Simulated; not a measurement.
# Be2Cr: the cost of one run

Program: an electronic-structure code. Level of theory: DFT PBE, scalar-relativistic, plane waves, PAW. These are calculated values, not measurements.

### Step 1. The starting structure

It takes space group P6_3/mmc (No. 194, hexagonal). Conventional cell: a = 4.313 Å, b = 4.313 Å, c = 7.100 Å, α = 90.00°, β = 90.00°, γ = 120.00°. Around Be (site symmetry -3m) lie 6 Be at 2.18 Å. Be (site symmetry mm2) is surrounded by 6 Be at 2.13 to 2.18 Å. Cr (site symmetry 3m) has 12 Be at 2.53 to 2.55 Å and 4 Cr at 2.63 to 2.65 Å as nearest neighbours.

As a file:

```
Be Cr
1.0
     4.31335    0.00000    0.00000
    -2.15668    3.73547    0.00000
     0.00000    0.00000    7.09952
Be Cr
8 4
Direct
  0.00000 0.00000 0.00000
  0.00000 0.00000 0.50000
  0.83164 0.66328 0.25005
  0.16836 0.83164 0.75005
  0.66328 0.83164 0.75005
  0.33672 0.16836 0.25005
  0.83164 0.16836 0.25005
  0.16836 0.33672 0.75005
  0.33333 0.66667 0.06442
  0.66667 0.33333 0.56442
  0.66667 0.33333 0.93555
  0.33333 0.66667 0.43555
```

(A quick probe on a coarse mesh, which set the mesh and smearing, is not shown.)

### Step 3. Rough relaxation on the coarse mesh

File input.yaml:

```yaml
crystal:
  lattice:
    - [4.3133511301, 0.0, 0.0]
    - [-2.1566755651, 3.7354716541, 0.0]
    - [0.0, 0.0, 7.09951696]
  atoms:
    - { symbol: Be, position: [0.0, 0.0, 0.99999954] }
    - { symbol: Be, position: [0.0, 0.0, 0.49999954] }
    - { symbol: Be, position: [0.83164231, 0.66328462, 0.25004963] }
    - { symbol: Be, position: [0.16835769, 0.83164231, 0.75004963] }
    - { symbol: Be, position: [0.66328462, 0.83164231, 0.75004963] }
    - { symbol: Be, position: [0.33671538, 0.16835769, 0.25004963] }
    - { symbol: Be, position: [0.83164231, 0.16835769, 0.25004963] }
    - { symbol: Be, position: [0.16835769, 0.33671538, 0.75004963] }
    - { symbol: Cr, position: [0.33333333, 0.66666667, 0.06442068] }
    - { symbol: Cr, position: [0.66666667, 0.33333333, 0.56442068] }
    - { symbol: Cr, position: [0.66666667, 0.33333333, 0.93554738] }
    - { symbol: Cr, position: [0.33333333, 0.66666667, 0.43554738] }
basis:
  ecutwfc: 420
kpoints:
  mp_grid: { grid: [6, 6, 4] }
hamiltonian:
  xc: pbe
scf:
  occupations: { method: gaussian, width: 0.1 }
  lower_state_search: "off"
output:
  forces: true
  stress: true
  eigenvalues: true
relax:
  adjacent_minimum: "off"
  f_tol: 0.04
  max_steps: 70
  cell: { stress_tol: 0.4 }
```

Launch:

```console
$ dft run input.yaml --threads 1 --pin off --max-ram 2560MiB --backend cpu --events-out ev --progress --plain --runs-dir out
```

What time and memory should one allow on 1 thread of Arm Neoverse V1, shared host?

About 63 s, with a peak of 0.38 GiB.
